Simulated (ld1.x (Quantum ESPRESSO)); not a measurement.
# An RRKJ potential for cerium, from input to tests, part 2 of 2

Do these settings give a usable potential? It is generated, then checked for transferability, scattering, ghosts and hardness.

ld1.x (Quantum ESPRESSO) 7.5; PBEsol, scalar-relativistic. The steps go on from the part before.

### 3 Testing the new file in other configurations

Input file Ce.test.in:

```
 &input
   title='Ce', zed=58., rel=1, dft='PBESOL', iswitch=2,
   config='[Xe] 4f1 5d1 6s1 6p0'
 /
 &test
   file_pseudo='Ce.UPF', nconf=8,
   configts(1)='4f1 5d1 6s1 6p0',
   configts(2)='4f1 5d1 6s2 6p0',
   configts(3)='4f1 5d1 6s0 6p0',
   configts(4)='4f1 5d0 6s0 6p0',
   configts(5)='4f1 5d0 6s2 6p0',
   configts(6)='4f1 5d2 6s1 6p0',
   configts(7)='4f1 5d2 6s0 6p0',
   configts(8)='4f2 5d1 6s0 6p0'
 /
```

Run with:

```console
$ ld1.x < Ce.test.in > Ce.test.out
```

Ce.test.out, the pseudopotential blocks, each with the warnings that came before it:

```text
     Warning: n=4, l=3 expected 0 nodes, found 1
     ---------------------- Testing the pseudopotential ----------------------

     Ce
     scalar relativistic calculation

     atomic number is 58.00   valence charge is  4.00
     dft =PBESOL   lsd =0 sic =0 latt =0  beta=0.20 tr2=1.0E-14
     mesh =1255 r(mesh) = 100.94310 xmin = -7.00 dx = 0.01250

     n l     nl             e AE (Ry)        e PS (Ry)    De AE-PS (Ry)
     4 3     4F   1( 1.00)       -0.83377       -0.83377        0.00000
     3 2     5D   1( 1.00)       -0.63096       -0.63096        0.00000
     1 0     6S   1( 1.00)       -0.62599       -0.62599        0.00000
     2 1     6P   1( 0.00)       -0.39981       -0.39981        0.00000

     eps = 1.7E-15  iter =  9

     Etot =  -17713.750676 Ry,   -8856.875338 Ha, -241007.855756 eV
     Etotps =    -7.256914 Ry,      -3.628457 Ha,     -98.735346 eV

     Ekin =      15.371381 Ry,       7.685691 Ha,     209.138299 eV
     Encl =      -4.772894 Ry,      -2.386447 Ha,     -64.938529 eV
     Ehrt =       3.184993 Ry,       1.592497 Ha,      43.334043 eV
     Ecxc =      -4.140332 Ry,      -2.070166 Ha,     -56.332085 eV
     (Ecc =      -2.176669 Ry,      -1.088335 Ha,     -29.615095 eV)
     Epseu=     -16.900063 Ry,      -8.450032 Ha,    -229.937073 eV

     ---------------------- End of pseudopotential test ----------------------

     ---------------------- Testing the pseudopotential ----------------------

     Ce
     scalar relativistic calculation

     atomic number is 58.00   valence charge is  4.00
     dft =PBESOL   lsd =0 sic =0 latt =0  beta=0.20 tr2=1.0E-14
     mesh =1255 r(mesh) = 100.94310 xmin = -7.00 dx = 0.01250

     n l     nl             e AE (Ry)        e PS (Ry)    De AE-PS (Ry)
     4 3     4F   1( 1.00)       -0.39859       -0.40304        0.00446
     3 2     5D   1( 1.00)       -0.22586       -0.22551       -0.00034
     1 0     6S   1( 2.00)       -0.27709       -0.27681       -0.00028
     2 1     6P   1( 0.00)       -0.09807       -0.09856        0.00049

     eps = 6.6E-16  iter = 12

     Etot =  -17714.199227 Ry,   -8857.099613 Ha, -241013.958600 eV
     Etotps =    -7.705260 Ry,      -3.852630 Ha,    -104.835409 eV
     dEtot_ae =      -0.448551 Ry
     dEtot_ps =      -0.448346 Ry,   Delta E=      -0.000204 Ry

     Ekin =      15.308398 Ry,       7.654199 Ha,     208.281371 eV
     Encl =      -6.532212 Ry,      -3.266106 Ha,     -88.875267 eV
     Ehrt =       4.626939 Ry,       2.313470 Ha,      62.952714 eV
     Ecxc =      -4.426112 Ry,      -2.213056 Ha,     -60.220319 eV
     (Ecc =      -2.176669 Ry,      -1.088335 Ha,     -29.615095 eV)
     Epseu=     -16.682275 Ry,      -8.341137 Ha,    -226.973908 eV

     ---------------------- End of pseudopotential test ----------------------

     ---------------------- Testing the pseudopotential ----------------------

     Ce
     scalar relativistic calculation

     atomic number is 58.00   valence charge is  4.00
     dft =PBESOL   lsd =0 sic =0 latt =0  beta=0.20 tr2=1.0E-14
     mesh =1255 r(mesh) = 100.94310 xmin = -7.00 dx = 0.01250

     n l     nl             e AE (Ry)        e PS (Ry)    De AE-PS (Ry)
     4 3     4F   1( 1.00)       -1.33911       -1.34347        0.00435
     3 2     5D   1( 1.00)       -1.08906       -1.09531        0.00625  !
     1 0     6S   1( 0.00)       -1.00138       -1.00648        0.00511  !
     2 1     6P   1( 0.00)       -0.72863       -0.73160        0.00297

     eps = 8.3E-15  iter =  8

     Etot =  -17712.939444 Ry,   -8856.469722 Ha, -240996.818376 eV
     Etotps =    -6.443642 Ry,      -3.221821 Ha,     -87.670214 eV
     dEtot_ae =       0.811232 Ry
     dEtot_ps =       0.813272 Ry,   Delta E=      -0.002040 Ry

     Ekin =      15.400116 Ry,       7.700058 Ha,     209.529252 eV
     Encl =      -2.804802 Ry,      -1.402401 Ha,     -38.161282 eV
     Ehrt =       1.958134 Ry,       0.979067 Ha,      26.641765 eV
     Ecxc =      -3.833357 Ry,      -1.916679 Ha,     -52.155481 eV
     (Ecc =      -2.176669 Ry,      -1.088335 Ha,     -29.615095 eV)
     Epseu=     -17.163732 Ry,      -8.581866 Ha,    -233.524468 eV

     ---------------------- End of pseudopotential test ----------------------

     ---------------------- Testing the pseudopotential ----------------------

     Ce
     scalar relativistic calculation

     atomic number is 58.00   valence charge is  4.00
     dft =PBESOL   lsd =0 sic =0 latt =0  beta=0.20 tr2=1.0E-14
     mesh =1255 r(mesh) = 100.94310 xmin = -7.00 dx = 0.01250

     n l     nl             e AE (Ry)        e PS (Ry)    De AE-PS (Ry)
     4 3     4F   1( 1.00)       -2.10925       -2.18362        0.07437  !
     3 2     5D   1( 0.00)       -1.73585       -1.76719        0.03134  !
     1 0     6S   1( 0.00)       -1.50786       -1.53183        0.02397  !
     2 1     6P   1( 0.00)       -1.17120       -1.18854        0.01734  !

     eps = 1.8E-16  iter =  7

     Etot =  -17711.532899 Ry,   -8855.766449 Ha, -240977.681355 eV
     Etotps =    -5.018341 Ry,      -2.509170 Ha,     -68.278001 eV
     dEtot_ae =       2.217778 Ry
     dEtot_ps =       2.238574 Ry,   Delta E=      -0.020796 Ry

     Ekin =      13.778032 Ry,       6.889016 Ha,     187.459680 eV
     Encl =      -0.937346 Ry,      -0.468673 Ha,     -12.753241 eV
     Ehrt =       0.747435 Ry,       0.373717 Ha,      10.169365 eV
     Ecxc =      -3.192407 Ry,      -1.596204 Ha,     -43.434915 eV
     (Ecc =      -2.176669 Ry,      -1.088335 Ha,     -29.615095 eV)
     Epseu=     -15.414054 Ry,      -7.707027 Ha,    -209.718889 eV

     ---------------------- End of pseudopotential test ----------------------

     ---------------------- Testing the pseudopotential ----------------------

     Ce
     scalar relativistic calculation

     atomic number is 58.00   valence charge is  4.00
     dft =PBESOL   lsd =0 sic =0 latt =0  beta=0.20 tr2=1.0E-14
     mesh =1255 r(mesh) = 100.94310 xmin = -7.00 dx = 0.01250

     n l     nl             e AE (Ry)        e PS (Ry)    De AE-PS (Ry)
     4 3     4F   1( 1.00)       -1.00029       -1.05277        0.05248  !
     3 2     5D   1( 0.00)       -0.73778       -0.74933        0.01155  !
     1 0     6S   1( 2.00)       -0.69441       -0.69520        0.00079
     2 1     6P   1( 0.00)       -0.45058       -0.44766       -0.00292

     eps = 2.4E-15  iter =  9

     Etot =  -17713.726953 Ry,   -8856.863476 Ha, -241007.532981 eV
     Etotps =    -7.227936 Ry,      -3.613968 Ha,     -98.341078 eV
     dEtot_ae =       0.023724 Ry
     dEtot_ps =       0.028978 Ry,   Delta E=      -0.005255 Ry

     Ekin =      14.075796 Ry,       7.037898 Ha,     191.510959 eV
     Encl =      -4.909381 Ry,      -2.454690 Ha,     -66.795528 eV
     Ehrt =       2.819023 Ry,       1.409511 Ha,      38.354762 eV
     Ecxc =      -3.921384 Ry,      -1.960692 Ha,     -53.353145 eV
     (Ecc =      -2.176669 Ry,      -1.088335 Ha,     -29.615095 eV)
     Epseu=     -15.291990 Ry,      -7.645995 Ha,    -208.058125 eV

     ---------------------- End of pseudopotential test ----------------------

     ---------------------- Testing the pseudopotential ----------------------

     Ce
     scalar relativistic calculation

     atomic number is 58.00   valence charge is  4.00
     dft =PBESOL   lsd =0 sic =0 latt =0  beta=0.20 tr2=1.0E-14
     mesh =1255 r(mesh) = 100.94310 xmin = -7.00 dx = 0.01250

     n l     nl             e AE (Ry)        e PS (Ry)    De AE-PS (Ry)
     4 3     4F   1( 1.00)       -0.28180       -0.24935       -0.03245  !
     3 2     5D   1( 2.00)       -0.15616       -0.15073       -0.00542  !
     1 0     6S   1( 1.00)       -0.23685       -0.23832        0.00148
     2 1     6P   1( 0.00)       -0.07611       -0.07936        0.00325

     eps = 9.1E-16  iter = 12

     Etot =  -17714.132608 Ry,   -8857.066304 Ha, -241013.052204 eV
     Etotps =    -7.634674 Ry,      -3.817337 Ha,    -103.875031 eV
     dEtot_ae =      -0.381932 Ry
     dEtot_ps =      -0.377760 Ry,   Delta E=      -0.004172 Ry

     Ekin =      16.193389 Ry,       8.096694 Ha,     220.322281 eV
     Encl =      -6.465946 Ry,      -3.232973 Ha,     -87.973677 eV
     Ehrt =       4.941752 Ry,       2.470876 Ha,      67.235959 eV
     Ecxc =      -4.579484 Ry,      -2.289742 Ha,     -62.307059 eV
     (Ecc =      -2.176669 Ry,      -1.088335 Ha,     -29.615095 eV)
     Epseu=     -17.724384 Ry,      -8.862192 Ha,    -241.152535 eV

     ---------------------- End of pseudopotential test ----------------------

     ---------------------- Testing the pseudopotential ----------------------

     Ce
     scalar relativistic calculation

     atomic number is 58.00   valence charge is  4.00
     dft =PBESOL   lsd =0 sic =0 latt =0  beta=0.20 tr2=1.0E-14
     mesh =1255 r(mesh) = 100.94310 xmin = -7.00 dx = 0.01250

     n l     nl             e AE (Ry)        e PS (Ry)    De AE-PS (Ry)
     4 3     4F   1( 1.00)       -0.68014       -0.63350       -0.04665  !
     3 2     5D   1( 2.00)       -0.52847       -0.51918       -0.00929  !
     1 0     6S   1( 0.00)       -0.55525       -0.55544        0.00019
     2 1     6P   1( 0.00)       -0.34554       -0.34853        0.00298

     eps = 3.9E-15  iter = 10

     Etot =  -17713.739489 Ry,   -8856.869744 Ha, -241007.703547 eV
     Etotps =    -7.240604 Ry,      -3.620302 Ha,     -98.513441 eV
     dEtot_ae =       0.011187 Ry
     dEtot_ps =       0.016310 Ry,   Delta E=      -0.005122 Ry

     Ekin =      16.455434 Ry,       8.227717 Ha,     223.887587 eV
     Encl =      -4.714656 Ry,      -2.357328 Ha,     -64.146160 eV
     Ehrt =       3.589096 Ry,       1.794548 Ha,      48.832137 eV
     Ecxc =      -4.366417 Ry,      -2.183208 Ha,     -59.408125 eV
     (Ecc =      -2.176669 Ry,      -1.088335 Ha,     -29.615095 eV)
     Epseu=     -18.204062 Ry,      -9.102031 Ha,    -247.678881 eV

     ---------------------- End of pseudopotential test ----------------------

     ---------------------- Testing the pseudopotential ----------------------

     Ce
     scalar relativistic calculation

     atomic number is 58.00   valence charge is  4.00
     dft =PBESOL   lsd =0 sic =0 latt =0  beta=0.20 tr2=1.0E-14
     mesh =1255 r(mesh) = 100.94310 xmin = -7.00 dx = 0.01250

     n l     nl             e AE (Ry)        e PS (Ry)    De AE-PS (Ry)
     4 3     4F   1( 2.00)       -0.33635       -0.25895       -0.07741  !
     3 2     5D   1( 1.00)       -0.44976       -0.41709       -0.03268  !
     1 0     6S   1( 0.00)       -0.51722       -0.52465        0.00743  !
     2 1     6P   1( 0.00)       -0.32375       -0.33728        0.01353  !

     eps = 1.3E-15  iter = 13

     Etot =  -17713.751980 Ry,   -8856.875990 Ha, -241007.873503 eV
     Etotps =    -7.215259 Ry,      -3.607629 Ha,     -98.168599 eV
     dEtot_ae =      -0.001304 Ry
     dEtot_ps =       0.041655 Ry,   Delta E=      -0.042960 Ry

     Ekin =      26.236812 Ry,      13.118406 Ha,     356.970017 eV
     Encl =      -3.941396 Ry,      -1.970698 Ha,     -53.625424 eV
     Ehrt =       4.398176 Ry,       2.199088 Ha,      59.840233 eV
     Ecxc =      -4.733561 Ry,      -2.366780 Ha,     -64.403376 eV
     (Ecc =      -2.176669 Ry,      -1.088335 Ha,     -29.615095 eV)
     Epseu=     -29.175290 Ry,     -14.587645 Ha,    -396.950048 eV

     ---------------------- End of pseudopotential test ----------------------
```

Energies count from the reference configuration 4f1 5d1 6s1 6p0; the error is all-electron less pseudo.

```tsv
valence configuration	charge	ΔE all-electron (eV)	error AE − PS (meV)
4f1 5d1 6s2 6p0	0	-6.103	-2.8
4f1 5d1 6s0 6p0	+2	11.037	-28
4f1 5d0 6s0 6p0	+3	30.174	-283
4f1 5d0 6s2 6p0	+1	0.323	-71
4f1 5d2 6s1 6p0	0	-5.196	-57
4f1 5d2 6s0 6p0	+1	0.152	-70
4f2 5d1 6s0 6p0	+1	-0.018	-585
```

### 4 Does it scatter like the atom?

Taken from the files of the generation run. The phase is arctan(r·u′/u) with u = r·R, unwrapped, with energies in Ry. A pole is an energy at which the radial function vanishes at the test radius. The pseudo phase is shifted by a multiple of π to meet the all-electron one at the reference energy. Levels narrower than the energy grid can be missing from the poles. The last column is the largest difference on the grid between −1 and +1 Ry.

```tsv
channel	radius (bohr)	reference (Ry)	poles AE	poles PS	window around the reference with phases within 0.05 rad (Ry)	largest difference near zero (rad)
s	4.30	-0.63	0.01, 3.38	-0.02, 2.21, 4.82	below 0.6	0.133
p	4.30	-0.40	-2.13, 0.64, 4.19	0.52, 3.23	-2.1 to 0.8	0.049
d	4.30	-0.63	-0.48, 1.85	-0.48, 2.39	below 0.1	0.696
f	4.30	-0.83	-0.83, 1.10, 3.74	-0.83, 1.86	below -0.2	0.986
```

Phases (rad) along the scan:

| E (Ry) | f AE | f PS | p AE | p PS |
| --- | --- | --- | --- | --- |
| -3.00 | 1.434 | 1.435 | 1.415 | -1.724 |
| -2.52 | 1.421 | 1.422 | 1.390 | -1.743 |
| -2.04 | 1.404 | 1.405 | -1.732 | -1.770 |
| -1.56 | 1.379 | 1.380 | -1.806 | -1.817 |
| -1.08 | 1.334 | 1.338 | -1.907 | -1.915 |
| -0.60 | -1.861 | -1.849 | -2.295 | -2.300 |
| -0.12 | -2.091 | -2.013 | -4.226 | -4.239 |
| 0.36 | -3.803 | -2.817 | -4.633 | -4.657 |
| 0.84 | -4.606 | -4.332 | -4.756 | -4.805 |
| 1.32 | -4.779 | -4.603 | -4.856 | -5.027 |
| 1.80 | -4.968 | -4.703 | -5.059 | -6.972 |
| 2.28 | -6.488 | -4.769 | -6.611 | -7.678 |
| 2.76 | -7.647 | -4.841 | -7.605 | -7.795 |
| 3.24 | -7.786 | -4.975 | -7.751 | -7.855 |
| 3.72 | -7.852 | -5.666 | -7.813 | -7.909 |
| 4.20 | -7.905 | -7.455 | -7.854 | -7.992 |
| 4.68 | -7.975 | -7.697 | -7.890 | -8.380 |

### 5 Plane-wave convergence, by spherical Bessel functions

This step uses the generator's waves and projectors in a separate script. Basis: spherical Bessel functions vanishing at 20 bohr, q² up to the cutoff; potential fixed at the reference.

All-electron valence levels (Ry): 6p -0.3998, 5d -0.6310, 4f -0.8338, 6s -0.6260. The lowest levels of each channel (Ry) by cutoff; the last column sums, over occupied levels, occupation times the distance from the level at 400 Ry. A positive value at high cutoff is not a bound level.

| cutoff (Ry) | p #1 | d #1 | f #1 | s #1 | Σ f·Δε (mRy) |
| --- | --- | --- | --- | --- | --- |
| 8 | -0.3998 | -0.6079 | -0.0825 | -0.6258 | 774.5 |
| 15 | -0.3998 | -0.6309 | -0.0826 | -0.6260 | 751.3 |
| 30 | -0.3998 | -0.6310 | -0.0834 | -0.6260 | 750.3 |
| 45 | -0.3998 | -0.6310 | -0.6961 | -0.6260 | 137.7 |
| 60 | -0.3998 | -0.6310 | -0.8307 | -0.6260 | 3.0 |
| 70 | -0.3998 | -0.6310 | -0.8321 | -0.6260 | 1.6 |
| 80 | -0.3998 | -0.6310 | -0.8331 | -0.6260 | 0.6 |
| 100 | -0.3998 | -0.6310 | -0.8336 | -0.6260 | 0.2 |
| 400 | -0.3998 | -0.6310 | -0.8338 | -0.6260 | 0.0 |

The sum stays within 10 mRy from 60 Ry and within 1 mRy from 80 Ry. The sum leaves out empty levels, which can need more. Ghost test: no level below the all-electron spectrum of its channel (p, d, f, s tested).

### 6 Outcome

What follows sums up all 2 parts.

| quantity | value |
| --- | --- |
| cutoffs for 10 and 1 mRy, occupied levels | 60 Ry and 80 Ry |
| bound ghosts | none found |
| largest test error (AE − PS) | -585 meV, for 4f2 5d1 6s0 6p0 |
| largest phase difference near zero energy, channels read | 0.986 rad |

**Reading.** By total energies transferability is poor: the largest error is 585 meV on 0.0 eV, for 4f2 5d1 6s0 6p0. It counts as of middling hardness, with 60 Ry needed at the looser tolerance. The slowest occupied level is 4f: taken alone it needs 80 Ry to come within 1 mRy, against 12 Ry for 5d. No bound ghost shows below the valence levels. Of the channels read, f scatters worst near zero energy, by up to 0.99 rad. These are tests on the free atom; a crystal test is still owed.

Cost: the calculation behind this took 1.6 s on one thread (processor not recorded).
